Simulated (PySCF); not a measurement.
# C7H10NOP: excited states, part 2 of 2

PySCF 2.14.0. Atoms count from 0. Earlier steps stand in the parts before.

### 6 Excited states: TDA PBE0/6-31++G**

What the job is given:

```
{"job": {"kind": "states", "xc": "PBE0", "basis": "6-31++G**", "tda": true, "soc": true, "nstates": 5, "ntriplets": 4, "nquad": 4, "scf": {"aux": "def2-qzvpp-jkfit"}}, "charge": 0, "multiplicity": 1}
C     -2.267200     0.695381    -1.086446
C     -2.250260     0.071017     0.297735
P     -0.979320    -1.228004     0.534714
O     -0.999593    -1.830104     1.868947
C      0.615957    -0.500954     0.075750
C      1.467707    -0.090418     1.093345
C      2.679334     0.488018     0.755301
C      2.979746     0.632606    -0.592099
N      2.177341     0.234236    -1.565650
C      1.026837    -0.322710    -1.240360
H     -3.077698     1.417199    -1.163495
H     -1.329925     1.208676    -1.291494
H     -2.414726    -0.067899    -1.847463
H     -3.206291    -0.407882     0.531613
H     -2.065169     0.819727     1.075537
H     -1.221339    -2.120461    -0.512749
H      1.170905    -0.241934     2.122163
H      3.373158     0.818095     1.512770
H      3.909272     1.082791    -0.914595
H      0.406117    -0.646701    -2.066254
```

With the program's defaults for keys left out, this is: TDA PBE0/6-31++G** excited states, vertical, gas phase, spin-orbit mean-field couplings.

The program printed:

```text
final grid: 166304 points
cycle   1  E = -743.3338250321  dE =  1.874e+00  |g| = 9.009e-01  |ddm| = 1.350e+01
cycle   2  E = -742.6733116523  dE =  6.605e-01  |g| = 1.963e+00  |ddm| = 2.859e+01
cycle   3  E = -743.4986506525  dE = -8.253e-01  |g| = 2.102e-01  |ddm| = 2.713e+01
cycle   4  E = -743.5076628521  dE = -9.012e-03  |g| = 1.025e-01  |ddm| = 1.627e+00
cycle   5  E = -743.5101034670  dE = -2.441e-03  |g| = 2.808e-02  |ddm| = 4.712e-01
cycle   6  E = -743.5102923875  dE = -1.889e-04  |g| = 7.752e-03  |ddm| = 1.160e-01
cycle   7  E = -743.5103082822  dE = -1.589e-05  |g| = 2.039e-03  |ddm| = 4.538e-02
cycle   8  E = -743.5103093480  dE = -1.066e-06  |g| = 6.940e-04  |ddm| = 1.494e-02
cycle   9  E = -743.5103094602  dE = -1.122e-07  |g| = 2.495e-04  |ddm| = 5.066e-03
cycle  10  E = -743.5103094762  dE = -1.601e-08  |g| = 7.099e-05  |ddm| = 1.587e-03
cycle  11  E = -743.5103094773  dE = -1.110e-09  |g| = 3.295e-05  |ddm| = 3.727e-04
cycle  12  E = -743.5103094775  dE = -2.287e-10  |g| = 7.282e-06  |ddm| = 1.539e-04
converged SCF energy = -743.5103094775

Singlet excitations
state   eV       nm        f     d(h-e)  d(exc)  Lambda  PR(NTO)  |dmu|/D   mu/D   main configurations
  1   4.7254   262.4   0.00411   0.909   3.029   0.473   1.007    1.944    4.043   H->L 0.91
  2   4.9089   252.6   0.00218   0.781   2.878   0.455   1.006    1.675    3.932   H->L+1 0.89
  3   5.5500   223.4   0.02483   2.532   3.982   0.489   1.138    7.856    7.269   H-1->L 0.82
  4   5.6608   219.0   0.02013   0.680   3.117   0.659   1.807    2.145    2.776   H-2->L 0.51, H-4->L+1 0.14, H-2->L+1 0.11
  5   5.7938   214.0   0.00826   2.355   3.812   0.517   1.135                     H-3->L 0.73, H-1->L 0.08

Triplet excitations (Tamm-Dancoff)
state   eV     d(h-e)  d(exc)  Lambda  PR(NTO)   main configurations
  1   4.1205   0.939   2.676   0.478   1.063   H->L 0.56, H->L+1 0.23
  2   4.2095   0.051   2.532   0.616   1.588   H-2->L 0.29, H-2->L+1 0.18, H-4->L 0.12
  3   4.6600   0.751   2.946   0.469   1.042   H->L+1 0.59, H->L 0.30
  4   4.7293   0.129   2.636   0.599   1.100   H-2->L 0.34, H-2->L+1 0.19, H-1->L 0.14
S1 - T1 = 0.6049 eV

Spin-orbit couplings |<S|Hso|T>| (cm-1)
             T1       T2       T3       T4
S0       22.518    4.906    4.866    0.117
S1        1.040    2.718    0.686    0.729
S2        0.688    2.998    0.904    2.922
S3        8.311    2.799    9.926    2.069
S4        3.416    1.595    5.039    1.808
S5        6.098    1.304    8.497    2.423
T1 sublevels (cm-1): 0.000 0.003 0.050   radiative rates (1/s): 5.97 0.844 116
```

Wall time 75 s (1 thread of Arm Neoverse V1, shared host); peak memory 0.88 GiB.

Key values:

```
  quantity    value
S1 less T1  0.60 eV
```

### 7 Excited states: TDA PBE0/6-31G

The job, as its differences from that of step 6:

```diff
@@ -1,2 +1,2 @@
-{"job": {"kind": "states", "xc": "PBE0", "basis": "6-31++G**", "tda": true, "soc": true, "nstates": 5, "ntriplets": 4, "nquad": 4, "scf": {"aux": "def2-qzvpp-jkfit"}}, "charge": 0, "multiplicity": 1}
+{"job": {"kind": "states", "xc": "PBE0", "basis": "6-31G", "tda": true, "soc": true, "nstates": 5, "ntriplets": 4, "nquad": 4, "scf": {"guess": "huckel"}}, "charge": 0, "multiplicity": 1}
 C     -2.267200     0.695381    -1.086446
```

Level: TDA PBE0/6-31G excited states, vertical, gas phase, spin-orbit mean-field couplings.

The program printed:

```text
final grid: 166304 points
cycle   1  E = -727.7122634279  dE =  1.105e+01  |g| = 6.438e+00  |ddm| = 1.132e+01
cycle   2  E = -672.3712271795  dE =  5.534e+01  |g| = 9.010e+00  |ddm| = 4.945e+01
cycle   3  E = -705.0771955235  dE = -3.271e+01  |g| = 6.716e+00  |ddm| = 6.509e+01
cycle   4  E = -736.1056138799  dE = -3.103e+01  |g| = 4.328e+00  |ddm| = 4.563e+01
cycle   5  E = -742.7024920955  dE = -6.597e+00  |g| = 1.398e+00  |ddm| = 1.020e+01
cycle   6  E = -742.8821181881  dE = -1.796e-01  |g| = 1.163e+00  |ddm| = 3.170e+00
cycle   7  E = -743.2493822203  dE = -3.673e-01  |g| = 2.270e-01  |ddm| = 1.824e+00
cycle   8  E = -743.2591633281  dE = -9.781e-03  |g| = 1.227e-01  |ddm| = 4.003e-01
cycle   9  E = -743.2628300664  dE = -3.667e-03  |g| = 4.011e-02  |ddm| = 2.017e-01
cycle  10  E = -743.2632448601  dE = -4.148e-04  |g| = 1.082e-02  |ddm| = 7.584e-02
cycle  11  E = -743.2632772729  dE = -3.241e-05  |g| = 3.679e-03  |ddm| = 1.661e-02
cycle  12  E = -743.2632807038  dE = -3.431e-06  |g| = 7.789e-04  |ddm| = 5.683e-03
cycle  13  E = -743.2632808621  dE = -1.584e-07  |g| = 2.964e-04  |ddm| = 1.403e-03
cycle  14  E = -743.2632808857  dE = -2.360e-08  |g| = 6.289e-05  |ddm| = 3.868e-04
cycle  15  E = -743.2632808868  dE = -1.046e-09  |g| = 2.795e-05  |ddm| = 1.096e-04
cycle  16  E = -743.2632808870  dE = -2.369e-10  |g| = 7.171e-06  |ddm| = 4.141e-05
converged SCF energy = -743.2632808870

Singlet excitations
state   eV       nm        f     d(h-e)  d(exc)  Lambda  PR(NTO)  |dmu|/D   mu/D   main configurations
  1   4.6109   268.9   0.00425   0.862   2.998   0.439   1.006    1.860    4.291   H->L 0.85
  2   4.7956   258.5   0.00414   0.734   2.855   0.408   1.006    1.627    4.093   H->L+1 0.83
  3   5.3875   230.1   0.01041   3.229   4.200   0.324   1.013    9.757    8.984   H-1->L 0.89
  4   5.5972   221.5   0.00747   2.512   3.832   0.458   1.022    7.304    6.344   H-2->L 0.86
  5   5.6623   219.0   0.00168   3.454   4.326   0.281   1.018                     H-1->L+1 0.87

Triplet excitations (Tamm-Dancoff)
state   eV     d(h-e)  d(exc)  Lambda  PR(NTO)   main configurations
  1   3.9231   0.979   2.589   0.427   1.010   H->L 0.45, H->L+1 0.29, H-2->L 0.09
  2   4.3334   0.023   2.452   0.704   1.624   H-3->L+1 0.32, H-3->L 0.31, H-4->L 0.13
  3   4.5353   0.760   2.927   0.425   1.023   H->L+1 0.48, H->L 0.38
  4   4.9880   0.026   2.606   0.686   1.152   H-3->L 0.41, H-3->L+1 0.32, H-4->L+1 0.11
S1 - T1 = 0.6878 eV

Spin-orbit couplings |<S|Hso|T>| (cm-1)
             T1       T2       T3       T4
S0       24.294    1.803    4.952    1.051
S1        0.741    2.418    0.625    1.817
S2        0.866    3.725    0.800    3.743
S3        8.496    5.777   11.901    6.004
S4        5.852    3.071    7.462    4.188
S5        5.265    2.965   10.750    2.305
T1 sublevels (cm-1): 0.000 0.005 0.033   radiative rates (1/s): 3.95 0.209 128
```

It took 26 s on 1 thread of Arm Neoverse V1, shared host; peak memory 0.63 GiB.

From this job:

```
  quantity    value
S1 less T1  0.69 eV
```

### 8 What came out

What follows sums up all 2 parts.

| quantity | value |
| --- | --- |
| S1 less T1 (step 2, TDA PBE0/def2-SVP) | 0.62 eV |
| S1 less T1 (step 3, TDA BHandHLYP/def2-SVP) | 1.18 eV |
| S1 less T1 (step 4, TDA PBE0/6-31G) | 0.69 eV |
| S1 less T1 (step 5, TDA PBE0/6-31++G** in benzene) | 0.62 eV |
| S1 less T1 (step 6, TDA PBE0/6-31++G**) | 0.60 eV |
| S1 less T1 (step 7, TDA PBE0/6-31G) | 0.69 eV |

In words: In step 2, the number of triplets below S1 is 3, and the largest singlet-triplet spin-orbit coupling is S0–T1, 23.99 cm⁻¹. In step 3, the number of triplets below S1 is at least 4, and the largest singlet-triplet spin-orbit coupling is S0–T2, 27.42 cm⁻¹. In steps 4, 7, the number of triplets below S1 is 3, and the largest singlet-triplet spin-orbit coupling is S0–T1, 24.29 cm⁻¹. In step 5, the number of triplets below S1 is at least 4, and the largest singlet-triplet spin-orbit coupling is S0–T2, 18.63 cm⁻¹. In step 6, the number of triplets below S1 is 3, and the largest singlet-triplet spin-orbit coupling is S0–T1, 22.52 cm⁻¹.
